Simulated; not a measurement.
# BiRh (zincblende): from the first guess to the electronic structure, part 2 of 2

What volume does BiRh (zincblende) take, and is it a metal or an insulator at this level? The pressure is brought towards zero step by step, and the electronic structure follows. The cell was built by placing the elements on the sites of a structure type; the runs don't test whether it is the stable form.

DFT r²SCAN, scalar-relativistic, plane waves, PAW (the target; the first runs use scalar-relativistic PBE). Earlier steps stand in the parts before.

### 10 A single point with the electronic structure

Contents of input.yaml:

```yaml
crystal:
  lattice:
    - [0.0, 3.0227889908, 3.0227889908]
    - [3.0227889908, 0.0, 3.0227889908]
    - [3.0227889908, 3.0227889908, 0.0]
  atoms:
    - { symbol: Rh, position: [0.0, 0.0, 0.0] }
    - { symbol: Bi, position: [0.25, 0.25, 0.25] }
basis:
  ecutwfc: 500
  ecutrho_ratio: 4
kpoints:
  mp_grid: { grid: [10, 10, 10] }
  band_path:
    path:
      - [[0.0, 0.0, 0.0], [-0.5, -0.5, 0.0], [-0.375, -0.375, 0.25]]
      - [[-0.375, 0.0, 0.375], [0.0, 0.0, 0.0], [0.0, 0.0, 0.5], [-0.5, -0.25, 0.25], [-0.5, -0.5, 0.0]]
    npoints: 14
hamiltonian:
  xc: r2scan
scf:
  occupations: { method: gaussian, width: 0.05 }
  n_extra_bands: 13
output:
  forces: true
  stress: true
  eigenvalues: true
  populations: true
  dos: { projected: true, de: 0.02, nscf_kmesh: { grid: [15, 15, 15] } }
  bader: true
  write_density: true
  write_potential: true
  elf: true
  volumetric_format: npy
```

Command:

```
dft run input.yaml --threads 2 --pin off --max-ram 2662MiB --backend cpu --events-out ev --progress --plain --runs-dir out
```

Standard output:

```text
Warning: RAYON_NUM_THREADS=2 ignored (pool sized by the plan → 2); use --threads N
scf.n_extra_bands = 13 over 16 filled bands (N_el = 32.0): the run solves 29 bands
Engine: dft, aarch64-unknown-linux-gnu
Pseudopotentials: kind: paw
Pseudopotential: Rh, paw, valence charge 17, recommended cutoff 500 eV (meta_gga), Rh.paw
Pseudopotential: Bi, paw, valence charge 15, recommended cutoff 500 eV (meta_gga), Bi.paw
Functional definition: r2SCAN
  parameter k0 = 0.174
  parameter k1 = 0.065
  parameter a1 = 4.9479
  exchange = r2scan_x(k0 = k0, k1 = k1, a1 = a1)
  correlation = r2scan_c
Crystal: 2 atoms, lattice volume = 55.240 Å³
Basis set: ecut = 500 eV, 1411 PW (Γ), exchange–correlation on 128×128×128 points (64 copies of the dense FFT grid, shifted against one another)
Bands: 29, of which v1, the nominal top of the filled ones, is band 16 counted from 1 (15 counted from 0)
Symmetry: 24 space group operations
Space group: F-43m (ITA 216), of the structure as read, at distance tolerance 3.8e-5 Å
k-points: 47 of 1000 (time reversal used)
Non-local potential: Rh, projectors of the file, l = 0: 3, l = 1: 2, l = 2: 2, l = 3: 1
Non-local potential: Bi, projectors of the file, l = 0: 2, l = 1: 2, l = 2: 2, l = 3: 2
PAW form: soft (Blöchl's): semilocal exchange-correlation on the pseudo side does not see the compensation charge
PAW frozen core: Rh, regenerated for the run's functional (the file was generated under x = pbe(κ = 0.804, μ = 0.2195149727645171), c = pbe(β = 0.06672455060314922))
PAW frozen core: Bi, regenerated for the run's functional (the file was generated under x = pbe(κ = 0.804, μ = 0.2195149727645171), c = pbe(β = 0.06672455060314922))
PAW one-centre angular grid: Rh, 590 points (default); XC on 160 Gauss nodes
PAW one-centre angular grid: Bi, 590 points (default); XC on 160 Gauss nodes
Initial density: superposition of atomic densities (neutral atoms: chi_scale 0, normalization atom), corrected by the library's trained network
Initial wavefunctions: pseudopotential atomic-orbital guess
Functional: x = r2scan, c = r2scan; τ floored in thin density (d = 2e-4 eV/Å³)
SCF iter   1: F=—  HF=-18825.734059 eV  |F-HF|=—  |Δ(HF+E_count)|=         —  Δρ=6.37e-3  dr2=2.32e-2  dr2_τ=1.13e-2  ethr=1.77e-3  ⟨swp⟩=6.1  Hψ=6714  notcnv=0  defer=128
preconditioner: auto → LDOS  [metal: Δε(μ)=0.017 eV  Ē_g=22.862 eV  σ=0.050 eV  W_gap=0.19  n_scr=14 (ndim 8)  ℏωp=24.5 eV  f_vac=0.034  D(μ)=2.88/eV (n_scr^D=26)  β→1.0]
SCF iter   2: F=—  HF=-18825.739893 eV  |F-HF|=—  |Δ(HF+E_count)|=   5.83e-3  Δρ=1.73e-3  dr2=2.27e-3  dr2_τ=1.36e-4  ethr=7.26e-5  ⟨swp⟩=2.0  Hψ=2369  notcnv=0  defer=311
SCF iter   3: F=—  HF=-18825.740023 eV  |F-HF|=—  |Δ(HF+E_count)|=   1.30e-4  Δρ=8.03e-4  dr2=3.08e-4  dr2_τ=3.35e-5  ethr=7.10e-6  ⟨swp⟩=2.0  Hψ=1536  notcnv=0  defer=311
SCF iter   4: F=—  HF=-18825.739945 eV  |F-HF|=—  |Δ(HF+E_count)|=   7.78e-5  Δρ=1.81e-4  dr2=2.40e-5  dr2_τ=8.97e-7  ethr=9.62e-7  ⟨swp⟩=2.0  Hψ=1529  notcnv=0  defer=311
SCF iter   5: F=—  HF=-18825.739950 eV  |F-HF|=—  |Δ(HF+E_count)|=   4.75e-6  Δρ=2.94e-5  dr2=4.97e-7  dr2_τ=1.71e-8  ethr=7.50e-8  ⟨swp⟩=2.0  Hψ=1380  notcnv=0  defer=311
SCF iter   6: F=-18825.739950 eV  HF=-18825.739950 eV  |F-HF|=2.89e-8  |Δ(HF+E_count)|=   3.35e-7  Δρ=1.15e-5  dr2=5.93e-8  dr2_τ=8.04e-9  ethr=3.13e-10  ⟨swp⟩=16.9  Hψ=11687  notcnv=0
SCF 1 converged in 6 iterations: F = -18825.739950 eV  dr2 = 5.93e-8
NSCF: frozen V_eff on 86 k-points
NSCF: frozen V_eff on 120 k-points
SCF converged after 6 iterations
Free energy (F): -18825.739950 eV
Harris-Foulkes:  -18825.739950 eV  (|F-HF|=2.89e-8)
Internal energy: -18825.736586 eV  (E = F + TS)
E sigma→0 (E₀):  -18825.738268 eV
Entropy (-TS):   -0.003365 eV (-1.682 meV/atom)
Fermi energy:    10.886553 eV
--- Per-component energies (eV) ---
  E_band       = -381.883302
  E_kinetic    = 877.549068
  E_local      = -4190.665385  (includes V_loc(G=0)·N_el)
  E_nonlocal   = 922.644750
  E_hartree    = 1510.770638
  E_xc         = -355.114331
  E_vxc        = -467.395880  (∫ρ·V_xc dr)
  E_paw        = -14297.800720  (= ΣΔE_a)
  E_vpaw       = -577.712503  (= ΣTr[D̂ρ^β])
  E_aug_tail   = 0.000367  (compensation charges beyond the density's cutoff)
  E_vtau       = 32.141232  (kinetic-family band-sum trace: ∫τ·v_τ [+ j·A + Jᵃ·Aᵃ] dr)
  E_ewald      = -3293.626560
  E_core_change = 0.505588  (= ΣΔE_core)
  E_smearing   = -0.003365  (= −TS)
  E_closure    = 0.000000  (closes the sum)
  Σ components = -18825.739950   (vs F -18825.739950, Δ=0.00e0)
--- Forces (eV/Å), atoms counted from 1 ---
  atom   1  Rh     0.00000000     0.00000000    -0.00000000
  atom   2  Bi    -0.00000000     0.00000000    -0.00000000
  max |Σ_I F_I| component: 9.71e-17 eV/Å
--- Stress (GPa, compression-positive) ---
        0.010609       0.000000       0.000000
        0.000000       0.010609      -0.000000
        0.000000      -0.000000       0.010609
  P = ⅓ Tr σ = 0.0106 GPa (0.106 kbar)
--- Band table (eV; the first three rows and the last of 47) ---
  k-point 0: bands = ["-69.2308", "-36.4020", "-36.4020", "-36.4020", "-12.5548", "-12.5548", "-12.5548", "-12.5122", "-12.5122", "-1.3546", "7.3926", "7.3926", "7.3926", "9.0449", "9.0449", "14.4498", "15.5069", "15.5069", "15.5069", "18.3033", "18.3033", "18.3033", "20.6226", "22.1130", "22.1130", "22.1130", "24.7853", "24.7853", "25.6640"]
  k-point 1: bands = ["-69.2308", "-36.4022", "-36.4020", "-36.4020", "-12.5559", "-12.5546", "-12.5546", "-12.5116", "-12.5116", "-1.2783", "7.3078", "7.4256", "7.4256", "9.0313", "9.0313", "13.7414", "15.2320", "15.2320", "15.5893", "18.4273", "18.5798", "18.5798", "21.0925", "21.9267", "21.9267", "22.2859", "25.2904", "25.2904", "26.4488"]
  k-point 2: bands = ["-69.2307", "-36.4029", "-36.4020", "-36.4020", "-12.5591", "-12.5540", "-12.5540", "-12.5099", "-12.5099", "-1.0687", "7.1096", "7.5068", "7.5068", "9.0107", "9.0107", "12.2981", "14.6504", "14.6504", "15.7288", "18.9046", "19.0444", "19.0444", "20.9828", "21.8498", "21.8498", "24.0928", "26.4150", "26.4150", "28.2775"]
  k-point 46: bands = ["-69.2306", "-36.4044", "-36.4030", "-36.4023", "-12.5684", "-12.5574", "-12.5477", "-12.5095", "-12.4993", "-0.1142", "6.8850", "7.6779", "8.3956", "9.0726", "9.4384", "9.5095", "10.0774", "11.2406", "17.7963", "18.7562", "19.9797", "20.9295", "25.1337", "25.6585", "25.9721", "26.8120", "27.6114", "27.9095", "28.5528"]
--- Löwdin populations: 2 sites ---
  site symbol       q [e]
     0     Rh     17.0877
     1     Bi     14.7895
  spilling = 0.003837 (of n_electrons = 32.000000)
--- Bader charges: 2 sites ---
  site symbol  charge [e]  shift [e]
     0     Rh     -0.4624     0.0010
     1     Bi      0.4624     0.0010
  estimated error of the sums over rays = 3.8e-4 e
```

Wall time 44 s (2 threads of Arm Neoverse V1, shared host); peak memory 0.52 GiB.

This gives: volume 27.620 Å³/atom, pressure 0.01 GPa, a metal on this mesh.

From the band file, the three levels under and over the Fermi level at the path's corners (eV, zero at the Fermi level):

```
point             filled           empty
    Γ  -3.49 -1.84 -1.84  3.56 4.62 4.62
    X  -0.98 -0.03 -0.03       4.81 5.76
    U  -1.82 -1.16 -0.39       0.82 5.43
    K  -1.82 -1.16 -0.39       0.82 5.43
    L  -1.77 -1.77 -1.43  2.54 2.54 4.80
    W  -1.47 -1.25 -0.97            0.38
```


Bands that cross the Fermi level on the path (counted from 0), with the number of crossings: 15: 3, 16: 3, 17: 3.

States per cell in windows of 1 eV (zero at the Fermi level), total and by projection:

| from | to | total | Rh 4d | Bi 6p |
| --- | --- | --- | --- | --- |
| -7 | -6 | 0.00 | 0.00 | 0.00 |
| -6 | -5 | 0.00 | 0.00 | 0.00 |
| -5 | -4 | 0.50 | 0.18 | 0.26 |
| -4 | -3 | 3.80 | 1.99 | 1.59 |
| -3 | -2 | 1.71 | 1.09 | 0.57 |
| -2 | -1 | 4.63 | 4.33 | 0.15 |
| -1 | 0 | 1.27 | 0.76 | 0.35 |
| 0 | 1 | 1.40 | 0.58 | 0.69 |
| 1 | 2 | 1.29 | 0.41 | 0.74 |
| 2 | 3 | 0.96 | 0.25 | 0.60 |
| 3 | 4 | 0.37 | 0.09 | 0.24 |
| 4 | 5 | 0.09 | 0.02 | 0.06 |
| 5 | 6 | 1.18 | 0.03 | 0.11 |

The projection uses the shells of the potentials' files: it has no valence p orbitals on Rh, so such weight is missing from the shares.

The maps below are laid out on this run's own conventional cell (a, b, c = 6.046, 6.046, 6.046 Å).

Density in a lattice plane of the grid's cell (edges 6.05 and 6.05 Å, at 0.000 of the third edge), which holds Rh.

Ten even steps from '0' (0.02 e/Å³) to '9' (15.09 e/Å³):
```
763100000000000000000136
321000000000000000000012
000000000000000000000000
000000000000000000000000
000000000000000000000000
000000000000000000000000
000000000000000000000000
000000000012321000000000
000000000136763100000000
000000000148984100000000
000000000136763100000000
000000000012321000000000
000000000000000000000000
000000000000000000000000
000000000000000000000000
000000000000000000000000
000000000000000000000000
321000000000000000000012
763100000000000000000136
984100000000000000000148
```
Columns run along the first of these edges and rows up along the second, over one cell in 24 and 20 even steps from the bottom left corner. Atoms in the plane (fractional): Rh at (0.00, 0.00), Rh at (0.50, 0.50).

ELF in the same plane.

Ten even steps from '0' (0.01) to '9' (0.78):
```
998633221000000012233689
876333322100000122333367
543233332211011223333234
333334443322122334443333
223344444332223344444332
122334443333333334443322
011223333234543233332211
000122333367876333322100
000012233689998633221000
000012234799999743221000
000012233689998633221000
000122333367876333322100
011223333234543233332211
122334443333333334443322
223344444332223344444332
333334443322122334443333
543233332211011223333234
876333322100000122333367
998633221000000012233689
999743221000000012234799
```
Columns run along the first of these edges and rows up along the second, over one cell in 24 and 20 even steps from the bottom left corner. Atoms in the plane (fractional): Rh at (0.00, 0.00), Rh at (0.50, 0.50).

Both are smooth fields of the valence electrons: close to the nuclei they are not physical.

ELF in the plane through atom 1 (Rh) and two of its nearest Bi neighbours, 7.2 Å on a side, that atom in the middle and its first bond to the right.

Ten even steps from ' ' (0.01) to '@' (0.78):
```
------::::--====++++======--::..      ..::::::::..
****++----==++++++====++====--..        ..........
@@@@%%++--======..  ..--++++==..                  
@@@@%%++======--..::..::++++==::                  
@@@@##==--======::..::==++==--..          ......  
++==--::--======++++========--::......::------::::
::......::--============------::::--====++========
............::::------++++++==----==++++++++++====
            ....::--**%%@@@@##======++--....::==++
            ......==%%@@@@@@##========::..::..==++
            ....::--##@@@@@@**========--....::==++
::....      ....::::==++++==--::--====++++==++====
==--::..      ..::::::::::......::--============--
====--..        ....::..............::--------==++
++++==::              ..          ......::==##%%@@
==++==::                            ....::++@@@@@@
++++==::                            ....::++%%@@@@
======::..    ..::::::::....        ..::::--++****
====--::::::--==========--::..      ....::::::::::
```
Atoms in the plane (Å from the middle): Rh (-3.5, 2.5), Bi (-0.9, 2.5), Rh (0.0, 0.0), Bi (2.6, 0.0), Rh (3.5, -2.5).

### 11 Results

This closing draws on all 2 parts. Changes of volume or cell count from the first structure of part 1.

| quantity | value |
| --- | --- |
| space group | F-43m (No. 216) |
| conventional cell | a = 6.046 Å, b = 6.046 Å, c = 6.046 Å, α = 90.00°, β = 90.00°, γ = 90.00° |
| volume | 27.620 Å³/atom |
| pressure | 0.01 GPa |
| gap | none (metal) |
| states at the Fermi level | 1.3 per eV per cell |
| Bader charges | Rh -0.46; Bi +0.46 e |

Over the 7 runs shown the cell moved from 21.41 to 27.62 Å³/atom, a change of +29.0 %, where the pressure is zero within 0.01 GPa. r²SCAN puts the volume about 3 % below the PBE estimate, which also had a coarser mesh. It comes out metallic; the largest share of the states at the Fermi level is Rh 4d (49 % of the projected weight, then Bi 6p with 44 %). Bi gives up the most charge, +0.46 e by Bader's partition. Spin–orbit coupling is left out, though the cell holds Bi; in elements this heavy it can shift levels and gaps by tenths of an eV.
